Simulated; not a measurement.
**LiGeN: one candidate of a structure search**

Aim: relax a trial structure of LiGeN and see where it ends.

Computed with an electronic-structure code (DFT PBE, scalar-relativistic, plane waves, PAW, unless a step's input says otherwise).

1 further run of the same task is left out (it didn't finish).

**1. Starting point**

The structure is triclinic, space group P-1 (No. 2). Conventional cell: a = 3.259 Å, b = 3.395 Å, c = 4.549 Å, α = 88.87°, β = 82.45°, γ = 72.17°. Li (site symmetry -1) is surrounded by 2 N at 1.70 Å. Ge (site symmetry -1) has 2 N at 2.27 Å in its first shell of neighbours. N (site symmetry -1) has 2 Li at 1.70 Å and 2 Ge at 2.27 Å in its first shell of neighbours.

Coordinates:

```
Li Ge N
1.0
     3.25900    0.00000    0.00000
     1.03927    3.23190    0.00000
     0.59802   -0.09765    4.50854
Li Ge N
1 1 1
Direct
  0.50000 0.00000 0.00000
  0.50000 0.50000 0.50000
  0.50000 0.50000 0.00000
```

Recipe of the guess: random cell by space group and Wyckoff sites (P-1, No. 2). Its size is a rough estimate.

**2. A first look at the guess**

input.yaml reads:

```yaml
crystal:
  lattice:
    - [3.25899964, 0.0, 0.0]
    - [1.03926667, 3.23189645, 0.0]
    - [0.59802025, -0.09765138, 4.50854359]
  atoms:
    - { symbol: Li, position: [0.5, 0.0, 0.0] }
    - { symbol: Ge, position: [0.5, 0.5, 0.5] }
    - { symbol: "N", position: [0.5, 0.5, 0.0] }
basis:
  ecutwfc: 420
kpoints:
  mp_grid: { grid: [6, 6, 4] }
hamiltonian:
  xc: pbe
scf:
  occupations: { method: gaussian, width: 0.1 }
  lower_state_search: "off"
output:
  forces: true
  stress: true
  eigenvalues: true
```

Command:

```
dft run input.yaml --threads 1 --pin off --max-ram 2560MiB --backend cpu --events-out ev --progress --plain --runs-dir out
```

Log, cut to the lines that bear on the results:

```text
[...]
SCF converged after 8 iterations
Free energy (F): -4881.560178 eV
[...]
E sigma→0 (E₀):  -4881.553908 eV
Entropy (-TS):   -0.012540 eV (-4.180 meV/atom)
Fermi energy:    4.717398 eV
[...]
--- Forces (eV/Å), atoms counted from 1 ---
  atom   1  Li     0.00000000     0.00000000     0.00000000
  atom   2  Ge     0.00000000     0.00000000     0.00000000
  atom   3  N      0.00000000     0.00000000     0.00000000
[...]
--- Stress (GPa, compression-positive) ---
       -1.676839       8.414098      -3.368864
        8.414087      19.889315       0.179683
       -3.368861       0.179689     -23.530649
  P = ⅓ Tr σ = -1.7727 GPa (-17.727 kbar)
--- Band table (eV; the first three rows and the last of 76) ---
  k-point 0: bands = ["-38.6669", "-19.9130", "-19.8870", "-19.8340", "-19.8264", "-19.8129", "-8.4049", "-2.5245", "0.3214", "2.8921", "4.6920", "9.4016", "10.1898", "11.1821", "11.6139"]
[...]
```

Wall time 3.2 s (1 thread of Arm Neoverse V1, shared host); peak memory 0.34 GiB.

From the probe: pressure -1.8 GPa, largest force 0.00 eV/Å, gap on this mesh none (metal). A guess like this is first relaxed loosely on the coarse mesh.

**3. Coarse relaxation**

Edit input.yaml of step 2 so:

```diff
@@ -22 +22,6 @@
   eigenvalues: true
+relax:
+  adjacent_minimum: "off"
+  f_tol: 0.04
+  max_steps: 70
+  cell: { stress_tol: 0.4 }
```

Command:

```
dft run input.yaml --threads 1 --pin off --max-ram 2560MiB --backend cpu --events-out ev --progress --plain --runs-dir out
```

Log:

```text
Warning: RAYON_NUM_THREADS=1 ignored (pool sized by the plan → 1); use --threads N
Engine: dft, aarch64-unknown-linux-gnu
Pseudopotentials: kind: paw
Pseudopotential: Li, paw, valence charge 3, recommended cutoff 420 eV (normal), Li.paw
Pseudopotential: Ge, paw, valence charge 14, recommended cutoff 420 eV (normal), Ge.paw
Pseudopotential: N, paw, valence charge 5, recommended cutoff 420 eV (normal), N.paw
Functional definition: PBE
  parameter kappa = 0.804
  parameter beta = 0.06672455060314922
  exchange = pbe_x(kappa = kappa, mu = beta*pi^2/3)
  correlation = pbe_c(beta = beta)
Crystal: 3 atoms, lattice volume = 47.487 Å³
Basis set: ecut = 420 eV, 941 PW (Γ), exchange–correlation on 48×48×64 points (8 copies of the dense FFT grid, shifted against one another)
Bands: 15, of which v1, the nominal top of the filled ones, is band 11 counted from 1 (10 counted from 0)
Symmetry: 2 space group operations
Space group: P-1 (ITA 2), of the structure as read, at distance tolerance 3.6e-5 Å
k-points: 76 of 144
Non-local potential: Li, projectors of the file, l = 0: 3, l = 1: 2, l = 2: 1
Non-local potential: Ge, projectors of the file, l = 0: 2, l = 1: 2, l = 2: 3, l = 3: 1
Non-local potential: N, projectors of the file, l = 0: 2, l = 1: 2, l = 2: 1
PAW form: soft (Blöchl's): semilocal exchange-correlation on the pseudo side does not see the compensation charge
PAW one-centre angular grid: Li, 110 points (default); XC on 64 Gauss nodes
PAW one-centre angular grid: Ge, 590 points (default); XC on 64 Gauss nodes
PAW one-centre angular grid: N, 110 points (default); XC on 64 Gauss nodes
Initial density: superposition of atomic densities (neutral atoms: chi_scale 0, normalization atom), corrected by the library's trained network
Initial wavefunctions: pseudopotential atomic-orbital guess
Functional: x = pbe(κ = 0.804, μ = 0.2195149727645171), c = pbe(β = 0.06672455060314922)
SCF iter   1: F=—  HF=-4881.569508 eV  |F-HF|=—  |Δ(HF+E_count)|=         —  Δρ=1.23e-2  dr2=7.33e-2  ethr=1.77e-3  ⟨swp⟩=5.2  Hψ=5545  notcnv=0
preconditioner: auto → Kerker (q_TF=auto, 2.400 Å⁻¹)  [metal: Δε(μ)=0.009 eV  Ē_g=9.378 eV  σ=0.100 eV  W_gap=0.05  n_scr=12 (ndim 8)  ℏωp=17.0 eV  f_vac=0.000  D(μ)=2.59/eV (n_scr^D=22)]
SCF iter   2: F=—  HF=-4881.561709 eV  |F-HF|=—  |Δ(HF+E_count)|=   7.80e-3  Δρ=4.26e-3  dr2=1.44e-2  ethr=3.33e-4  ⟨swp⟩=1.0  Hψ=1749  notcnv=0
SCF iter   3: F=—  HF=-4881.560129 eV  |F-HF|=—  |Δ(HF+E_count)|=   1.58e-3  Δρ=1.21e-3  dr2=9.06e-4  ethr=6.53e-5  ⟨swp⟩=1.0  Hψ=1140  notcnv=0
SCF iter   4: F=—  HF=-4881.560194 eV  |F-HF|=—  |Δ(HF+E_count)|=   6.52e-5  Δρ=4.22e-4  dr2=1.12e-4  ethr=4.12e-6  ⟨swp⟩=2.5  Hψ=1767  notcnv=0
SCF iter   5: F=—  HF=-4881.560147 eV  |F-HF|=—  |Δ(HF+E_count)|=   4.73e-5  Δρ=2.41e-4  dr2=3.64e-5  ethr=5.07e-7  ⟨swp⟩=2.0  Hψ=1697  notcnv=0
SCF iter   6: F=—  HF=-4881.560177 eV  |F-HF|=—  |Δ(HF+E_count)|=   3.03e-5  Δρ=5.47e-5  dr2=1.71e-6  ethr=1.66e-7  ⟨swp⟩=2.0  Hψ=1524  notcnv=0
SCF iter   7: F=—  HF=-4881.560178 eV  |F-HF|=—  |Δ(HF+E_count)|=   5.05e-7  Δρ=1.39e-5  dr2=1.40e-7  ethr=7.77e-9  ⟨swp⟩=2.0  Hψ=1890  notcnv=0
SCF iter   8: F=-4881.560178 eV  HF=-4881.560178 eV  |F-HF|=1.85e-9  |Δ(HF+E_count)|=   6.08e-8  Δρ=3.61e-6  dr2=7.97e-9  ethr=4.55e-10  ⟨swp⟩=4.8  Hψ=4120  notcnv=0
SCF 1 converged in 8 iterations: F = -4881.560178 eV  dr2 = 7.97e-9
relax step   1: F+E_penalty+E_count = -4881.56017778 eV  Δ(F+E_penalty+E_count) = +0.000e0 eV  max|allowed force component| = 0.000e0 eV/Å  Δτ_max = 0.0000 Å  P = -1.773 GPa  Ω = 47.487 Å³  (8 SCF iters, dr2 threshold 1.00e-7 eV, accepted)
Crystal: 3 atoms, lattice volume = 45.838 Å³
Basis set: ecut = 420 eV, 903 PW (Γ), exchange–correlation on 48×48×64 points (8 copies of the dense FFT grid, shifted against one another)
Initial density: handed on by an earlier stage of this run
Initial wavefunctions: those handed on with the density
iter 1 solved again at ethr=4.15e-4 eV; its pass at ethr=3.10e-3 eV (dr2=9.13e-2 eV) is discarded
SCF iter   1: F=—  HF=-4882.097662 eV  |F-HF|=—  |Δ(HF+E_count)|=         —  Δρ=1.39e-2  dr2=9.23e-2  ethr=4.15e-4  ⟨swp⟩=1.0  Hψ=6992  notcnv=0
preconditioner: auto → Kerker (q_TF=auto, 2.414 Å⁻¹)  [metal: Δε(μ)=0.014 eV  Ē_g=19.379 eV  σ=0.100 eV  W_gap=0.08  n_scr=12 (ndim 8)  ℏωp=24.5 eV  f_vac=0.000  D(μ)=1.95/eV (n_scr^D=18)]
SCF iter   2: F=—  HF=-4882.086748 eV  |F-HF|=—  |Δ(HF+E_count)|=   1.09e-2  Δρ=5.63e-3  dr2=1.90e-2  ethr=4.15e-4  ⟨swp⟩=1.0  Hψ=1140  notcnv=0
SCF iter   3: F=—  HF=-4882.083877 eV  |F-HF|=—  |Δ(HF+E_count)|=   2.87e-3  Δρ=1.22e-3  dr2=3.91e-4  ethr=8.62e-5  ⟨swp⟩=1.2  Hψ=1152  notcnv=0
SCF iter   4: F=—  HF=-4882.083853 eV  |F-HF|=—  |Δ(HF+E_count)|=   2.42e-5  Δρ=2.22e-4  dr2=2.05e-5  ethr=1.78e-6  ⟨swp⟩=2.0  Hψ=1481  notcnv=0
SCF iter   5: F=—  HF=-4882.083880 eV  |F-HF|=—  |Δ(HF+E_count)|=   2.69e-5  Δρ=9.59e-5  dr2=4.80e-6  ethr=9.32e-8  ⟨swp⟩=2.1  Hψ=1580  notcnv=0
SCF iter   6: F=—  HF=-4882.083880 eV  |F-HF|=—  |Δ(HF+E_count)|=   3.32e-7  Δρ=3.94e-5  dr2=6.95e-7  ethr=2.18e-8  ⟨swp⟩=2.0  Hψ=1853  notcnv=0
SCF iter   7: F=-4882.083880 eV  HF=-4882.083880 eV  |F-HF|=2.13e-8  |Δ(HF+E_count)|=   2.47e-7  Δρ=1.30e-5  dr2=9.23e-8  ethr=1.36e-9  ⟨swp⟩=5.0  Hψ=4747  notcnv=0
SCF 2 converged in 7 iterations: F = -4882.083880 eV  dr2 = 9.23e-8
relax step   2: F+E_penalty+E_count = -4882.08387996 eV  Δ(F+E_penalty+E_count) = -5.237e-1 eV  max|allowed force component| = 0.000e0 eV/Å  Δτ_max = 0.0000 Å  P = -1.270 GPa  Ω = 45.838 Å³  energy of the carried Pulay correction = +1.319e-3 eV  (7 SCF iters, dr2 threshold 3.00e-7 eV, accepted)
Crystal: 3 atoms, lattice volume = 44.755 Å³
Basis set: ecut = 420 eV, 873 PW (Γ), exchange–correlation on 48×48×64 points (8 copies of the dense FFT grid, shifted against one another)
iter 1 solved again at ethr=5.02e-4 eV; its pass at ethr=3.10e-3 eV (dr2=1.10e-1 eV) is discarded
SCF iter   1: F=—  HF=-4882.493682 eV  |F-HF|=—  |Δ(HF+E_count)|=         —  Δρ=1.57e-2  dr2=1.11e-1  ethr=5.02e-4  ⟨swp⟩=1.0  Hψ=7141  notcnv=0
preconditioner: auto → Kerker (q_TF=auto, 2.424 Å⁻¹)  [metal: Δε(μ)=0.084 eV  Ē_g=19.622 eV  σ=0.100 eV  W_gap=0.44  n_scr=10 (ndim 8)  ℏωp=24.8 eV  f_vac=0.000  D(μ)=0.73/eV (n_scr^D=2)]
SCF iter   2: F=—  HF=-4882.477683 eV  |F-HF|=—  |Δ(HF+E_count)|=   1.60e-2  Δρ=7.01e-3  dr2=2.50e-2  ethr=5.02e-4  ⟨swp⟩=1.3  Hψ=1162  notcnv=0
SCF iter   3: F=—  HF=-4882.473076 eV  |F-HF|=—  |Δ(HF+E_count)|=   4.61e-3  Δρ=1.16e-3  dr2=3.33e-4  ethr=1.13e-4  ⟨swp⟩=1.9  Hψ=1249  notcnv=0
SCF iter   4: F=—  HF=-4882.473069 eV  |F-HF|=—  |Δ(HF+E_count)|=   7.20e-6  Δρ=2.56e-4  dr2=4.32e-5  ethr=1.52e-6  ⟨swp⟩=2.0  Hψ=1908  notcnv=0
SCF iter   5: F=—  HF=-4882.473078 eV  |F-HF|=—  |Δ(HF+E_count)|=   8.98e-6  Δρ=1.28e-4  dr2=9.67e-6  ethr=1.97e-7  ⟨swp⟩=2.0  Hψ=1590  notcnv=0
SCF iter   6: F=—  HF=-4882.473081 eV  |F-HF|=—  |Δ(HF+E_count)|=   2.81e-6  Δρ=6.36e-5  dr2=1.46e-6  ethr=4.40e-8  ⟨swp⟩=2.0  Hψ=1975  notcnv=0
SCF iter   7: F=—  HF=-4882.473079 eV  |F-HF|=—  |Δ(HF+E_count)|=   1.08e-6  Δρ=3.02e-5  dr2=5.03e-7  ethr=1.36e-9  ⟨swp⟩=5.9  Hψ=5570  notcnv=0
SCF iter   8: F=-4882.473080 eV  HF=-4882.473080 eV  |F-HF|=3.00e-9  |Δ(HF+E_count)|=   5.33e-8  Δρ=8.51e-6  dr2=3.12e-8  ethr=1.36e-9  ⟨swp⟩=5.2  Hψ=5039  notcnv=0
SCF 3 converged in 8 iterations: F = -4882.473080 eV  dr2 = 3.12e-8
relax step   3: F+E_penalty+E_count = -4882.47307952 eV  Δ(F+E_penalty+E_count) = -3.892e-1 eV  max|allowed force component| = 0.000e0 eV/Å  Δτ_max = 0.0000 Å  P = +0.520 GPa  Ω = 44.755 Å³  energy of the carried Pulay correction = +2.015e-3 eV  (8 SCF iters, dr2 threshold 3.00e-7 eV, accepted)
[... from here on, the SCF cycles and remarks between the steps are left out ...]
relax step   4: F+E_penalty+E_count = -4882.71657549 eV  Δ(F+E_penalty+E_count) = -2.435e-1 eV  max|allowed force component| = 0.000e0 eV/Å  Δτ_max = 0.0000 Å  P = +2.194 GPa  Ω = 44.476 Å³  energy of the carried Pulay correction = +1.696e-3 eV  (8 SCF iters, dr2 threshold 3.00e-7 eV, accepted)
relax step   5: F+E_penalty+E_count = -4882.83102725 eV  Δ(F+E_penalty+E_count) = -1.145e-1 eV  max|allowed force component| = 0.000e0 eV/Å  Δτ_max = 0.0000 Å  P = +0.158 GPa  Ω = 44.066 Å³  energy of the carried Pulay correction = +2.075e-3 eV  (7 SCF iters, dr2 threshold 3.00e-7 eV, accepted)
relax step   6: F+E_penalty+E_count = -4882.92622967 eV  Δ(F+E_penalty+E_count) = -9.520e-2 eV  max|allowed force component| = 0.000e0 eV/Å  Δτ_max = 0.0000 Å  P = -0.709 GPa  Ω = 42.619 Å³  energy of the carried Pulay correction = +3.779e-3 eV  (6 SCF iters, dr2 threshold 3.00e-7 eV, accepted)
relax step   7: F+E_penalty+E_count = -4883.00563339 eV  Δ(F+E_penalty+E_count) = -7.940e-2 eV  max|allowed force component| = 0.000e0 eV/Å  Δτ_max = 0.0000 Å  P = -0.981 GPa  Ω = 40.761 Å³  energy of the carried Pulay correction = +6.200e-3 eV  (6 SCF iters, dr2 threshold 3.00e-7 eV, accepted)
relax step   8: F+E_penalty+E_count = -4883.07389898 eV  Δ(F+E_penalty+E_count) = -6.827e-2 eV  max|allowed force component| = 0.000e0 eV/Å  Δτ_max = 0.0000 Å  P = -0.716 GPa  Ω = 38.730 Å³  energy of the carried Pulay correction = +8.995e-3 eV  (6 SCF iters, dr2 threshold 3.00e-7 eV, accepted)
relax step   9: F+E_penalty+E_count = -4883.12102326 eV  Δ(F+E_penalty+E_count) = -4.712e-2 eV  max|allowed force component| = 0.000e0 eV/Å  Δτ_max = 0.0000 Å  P = -0.670 GPa  Ω = 37.109 Å³  energy of the carried Pulay correction = +1.112e-2 eV  (6 SCF iters, dr2 threshold 3.00e-7 eV, accepted)
relax step  10: F+E_penalty+E_count = -4883.12732886 eV  Δ(F+E_penalty+E_count) = -6.306e-3 eV  max|allowed force component| = 0.000e0 eV/Å  Δτ_max = 0.0000 Å  P = +0.073 GPa  Ω = 36.098 Å³  energy of the carried Pulay correction = +1.266e-2 eV  (6 SCF iters, dr2 threshold 3.00e-7 eV, accepted)
relax step  11: F+E_penalty+E_count = -4883.12740484 eV  Δ(F+E_penalty+E_count) = -7.597e-5 eV  max|allowed force component| = 0.000e0 eV/Å  Δτ_max = 0.0000 Å  P = +0.081 GPa  Ω = 36.223 Å³  energy of the carried Pulay correction = +1.246e-2 eV  (6 SCF iters, dr2 threshold 3.00e-7 eV, accepted)
relax step  12: F+E_penalty+E_count = -4883.20964025 eV  Δ(F+E_penalty+E_count) = -8.224e-2 eV  max|allowed force component| = 0.000e0 eV/Å  Δτ_max = 0.0000 Å  P = +2.170 GPa  Ω = 36.223 Å³  stress off target by 6.37e0 GPa  SCF on the basis re-selected at this cell (its energy is not comparable with the rows above)  (7 SCF iters)
relax step  13: F+E_penalty+E_count = -4883.24731269 eV  Δ(F+E_penalty+E_count) = -3.767e-2 eV  max|allowed force component| = 0.000e0 eV/Å  Δτ_max = 0.0000 Å  P = +0.670 GPa  Ω = 36.947 Å³  energy of the carried Pulay correction = -1.298e-3 eV  (6 SCF iters, dr2 threshold 3.00e-7 eV, accepted)
relax step  14: F+E_penalty+E_count = -4883.25944824 eV  Δ(F+E_penalty+E_count) = -1.214e-2 eV  max|allowed force component| = 0.000e0 eV/Å  Δτ_max = 0.0000 Å  P = +0.089 GPa  Ω = 37.221 Å³  energy of the carried Pulay correction = -1.825e-3 eV  (6 SCF iters, dr2 threshold 3.00e-7 eV, accepted)
relax step  15: F+E_penalty+E_count = -4883.26602841 eV  Δ(F+E_penalty+E_count) = -6.580e-3 eV  max|allowed force component| = 0.000e0 eV/Å  Δτ_max = 0.0000 Å  P = +0.306 GPa  Ω = 37.221 Å³  stress off target by 7.24e-1 GPa  SCF on the basis re-selected at this cell (its energy is not comparable with the rows above)  (6 SCF iters)
relax step  16: F+E_penalty+E_count = -4883.26641078 eV  Δ(F+E_penalty+E_count) = -3.824e-4 eV  max|allowed force component| = 0.000e0 eV/Å  Δτ_max = 0.0000 Å  P = +0.029 GPa  Ω = 37.470 Å³  energy of the carried Pulay correction = -4.370e-4 eV  (6 SCF iters, dr2 threshold 3.00e-7 eV, accepted)
iter 1 solved again at ethr=1.63e-7 eV; its pass at ethr=3.10e-3 eV (dr2=3.59e-5 eV) is discarded
SCF iter   1: F=—  HF=-4883.266208 eV  |F-HF|=—  |Δ(HF+E_count)|=         —  Δρ=4.56e-4  dr2=1.77e-6  ethr=1.63e-7  ⟨swp⟩=2.9  Hψ=8138  notcnv=0
preconditioner: auto → none  [metal: Δε(μ)=0.022 eV  Ē_g=20.689 eV  σ=0.100 eV  W_gap=0.12  n_scr=6 (ndim 8)  ℏωp=27.1 eV  f_vac=0.000  D(μ)=1.09/eV (n_scr^D=6)]
SCF iter   2: F=—  HF=-4883.266734 eV  |F-HF|=—  |Δ(HF+E_count)|=   5.26e-4  Δρ=2.28e-4  dr2=4.23e-7  ethr=8.05e-9  ⟨swp⟩=2.1  Hψ=1343  notcnv=0
SCF iter   3: F=—  HF=-4883.266914 eV  |F-HF|=—  |Δ(HF+E_count)|=   1.81e-4  Δρ=1.44e-5  dr2=8.91e-9  ethr=1.92e-9  ⟨swp⟩=2.1  Hψ=1422  notcnv=0
iter 4 did not close the SCF: its close was put off for the readings that it lacked (scf_convergence_deferred on its scf_iter line)
SCF iter   4: F=-4883.266915 eV  HF=-4883.266915 eV  |F-HF|=9.09e-11  |Δ(HF+E_count)|=   6.57e-7  Δρ=7.12e-7  dr2=1.46e-10  ethr=4.05e-11  ⟨swp⟩=2.9  Hψ=1963  notcnv=0
iter 5 did not close the SCF: its close was put off for the readings that it lacked (scf_convergence_deferred on its scf_iter line)
SCF iter   5: F=-4883.266915 eV  HF=-4883.266915 eV  |F-HF|=7.28e-12  |Δ(HF+E_count)|=  2.09e-11  Δρ=2.36e-7  dr2=1.42e-11  ethr=1.00e-12  ⟨swp⟩=2.0  Hψ=1794  notcnv=0
SCF iter   6: F=-4883.266915 eV  HF=-4883.266915 eV  |F-HF|=9.09e-13  |Δ(HF+E_count)|=  1.46e-11  Δρ=8.49e-8  dr2=6.12e-13  ethr=1.00e-12  ⟨swp⟩=2.0  Hψ=3025  notcnv=0
SCF 17 converged in 6 iterations: F = -4883.266915 eV  dr2 = 6.12e-13
relax step  17: F+E_penalty+E_count = -4883.26691488 eV  Δ(F+E_penalty+E_count) = -5.041e-4 eV  max|allowed force component| = 0.000e0 eV/Å  Δτ_max = 0.0000 Å  P = +0.031 GPa  Ω = 37.470 Å³  stress off target by 1.60e-1 GPa  SCF on the basis re-selected at this cell (its energy is not comparable with the rows above)  (6 SCF iters)
basis re-selected at this cell: Δ(F+E_penalty+E_count) = -5.041e-4 eV, ΔP = +0.002 GPa vs the last step (what re-selecting the basis moved, of the pressure what is left beyond the Pulay correction that the steps carried, after the strain that the cell walked since its last selection, with what the two solves' SCF thresholds leave and, on support functions, any second-order correction that the steps lacked; it is no measure of the basis error at this ecutwfc). This SCF's stress stands 1.60e-1 GPa from its target on what of the cell is left free (relax.cell.stress_tol is 4.00e-1 GPa) and its largest allowed force component is 0.00e0 eV/Å (relax.f_tol is 4.00e-2 eV/Å): within both
SCF converged after 6 iterations
Free energy (F): -4883.266915 eV
Harris-Foulkes:  -4883.266915 eV  (|F-HF|=9.09e-13)
Internal energy: -4883.261472 eV  (E = F + TS)
E sigma→0 (E₀):  -4883.264193 eV
Entropy (-TS):   -0.005443 eV (-1.814 meV/atom)
Fermi energy:    7.555898 eV
--- Per-component energies (eV) ---
  E_band       = -227.963030
  E_kinetic    = 261.730248
  E_local      = -2711.031251  (includes V_loc(G=0)·N_el)
  E_nonlocal   = 431.792202
  E_hartree    = 1143.857400
  E_xc         = -145.877931
  E_vxc        = -154.173543  (∫ρ·V_xc dr)
  E_paw        = -2167.791664  (= ΣΔE_a)
  E_vpaw       = -343.995827  (= ΣTr[D̂ρ^β])
  E_aug_tail   = 0.000338  (compensation charges beyond the density's cutoff)
  E_ewald      = -1695.940816
  E_smearing   = -0.005443  (= −TS)
  E_closure    = -0.000000  (closes the sum)
  Σ components = -4883.266915   (vs F -4883.266915, Δ=0.00e0)
--- Forces (eV/Å), atoms counted from 1 ---
  atom   1  Li     0.00000000     0.00000000     0.00000000
  atom   2  Ge     0.00000000     0.00000000     0.00000000
  atom   3  N      0.00000000     0.00000000     0.00000000
  max |Σ_I F_I| component: 0.00e0 eV/Å
--- Stress (GPa, compression-positive) ---
        0.049784       0.064934       0.003172
        0.064934       0.120485       0.011170
        0.003172       0.011170      -0.077667
  P = ⅓ Tr σ = 0.0309 GPa (0.309 kbar)
--- Band table (eV; the first three rows and the last of 76) ---
  k-point 0: bands = ["-37.3883", "-17.0721", "-17.0331", "-16.9753", "-16.8974", "-16.8972", "-7.7267", "1.5496", "1.9892", "5.8306", "5.8600", "14.2036", "14.2220", "14.4409", "14.9844"]
  k-point 1: bands = ["-37.3880", "-17.0444", "-17.0329", "-16.9752", "-16.9013", "-16.9011", "-7.3954", "-1.7671", "6.0283", "6.1763", "6.2054", "13.0395", "13.0644", "14.0463", "15.0709"]
  k-point 2: bands = ["-37.3876", "-17.0327", "-17.0165", "-16.9751", "-16.9052", "-16.9051", "-6.9078", "-3.3828", "6.6060", "6.6344", "8.7351", "11.9574", "11.9861", "12.6713", "16.7356"]
  k-point 75: bands = ["-37.3818", "-17.0191", "-16.9912", "-16.9749", "-16.9253", "-16.9033", "-6.5501", "-1.8408", "4.1955", "4.3394", "7.1031", "10.4161", "13.4651", "14.4816", "17.6848"]
--- Relaxed structure (14 steps of the walk, 14 accepted, 3 SCFs on fresh bases) ---
  F+E_penalty+E_count = -4883.26691488 eV   max|allowed force component| = 0.000e0 eV/Å   (the final SCF, on the basis selected at the relaxed cell)
  cell:  # Å, volume = 37.4695 Å³
    - [2.974361472194737, 1.0113780190374764, -0.19385910535647416]
    - [1.9514650121039518, 3.988037174500356, -0.12120766279881098]
    - [0.24729788098826633, -0.008013937333850793, 3.773035119370716]
  atoms:
    - { symbol: Li, position: [0.5000000000000001, -7.48099499014998e-18, 0.0] }
    - { symbol: Ge, position: [0.5, 0.5000000000000002, 0.5] }
    - { symbol: N, position: [0.5000000000000002, 0.5000000000000001, 0.0] }
```

Run time: 58 s. Hardware: 1 thread of Arm Neoverse V1, shared host; peak memory 0.36 GiB.

The steps of the relaxation:

```
step  E - E(step 1) (eV/cell)  largest force component (eV/Å)  pressure (GPa)  volume (Å³)
   1                   0.0000                          0.0000           -1.77        47.49
   2                  -0.5237                          0.0000           -1.27        45.84
   3                  -0.9129                          0.0000            0.52        44.75
   4                  -1.1564                          0.0000            2.19        44.48
   5                  -1.2708                          0.0000            0.16        44.07
   6                  -1.3661                          0.0000           -0.71        42.62
   7                  -1.4455                          0.0000           -0.98        40.76
   8                  -1.5137                          0.0000           -0.72        38.73
   9                  -1.5608                          0.0000           -0.67        37.11
  10                  -1.5672                          0.0000            0.07        36.10
  11                  -1.5672                          0.0000            0.08        36.22
  12                  -1.6495                          0.0000            2.17        36.22
  13                  -1.6871                          0.0000            0.67        36.95
  14                  -1.6993                          0.0000            0.09        37.22
  15                  -1.7059                          0.0000            0.31        37.22
  16                  -1.7062                          0.0000            0.03        37.47
  17                  -1.7067                          0.0000            0.03        37.47
```

Step 1 is the start. Steps 12, 15, 17 each repeat the geometry before them on a plane-wave basis chosen anew, so the energy can jump there without any move.

|  | before | after | change |
| --- | --- | --- | --- |
| a (Å) | 3.259 | 3.148 | -3.4 % |
| b (Å) | 3.395 | 4.442 | +30.8 % |
| c (Å) | 4.549 | 3.781 | -16.9 % |
| α (°) | 88.87 | 90.02 | +1.3 % |
| β (°) | 82.45 | 90.02 | +9.2 % |
| γ (°) | 72.17 | 45.14 | -37.5 % |
| volume (Å³/atom) | 15.83 | 12.49 | -21.1 % |
| shortest distance (Å) | 1.697 | 1.891 | +11.4 % |
| space group (0.01 Å) | P-1 | Cmmm | changed |

(Continued in part 2 of 2.)
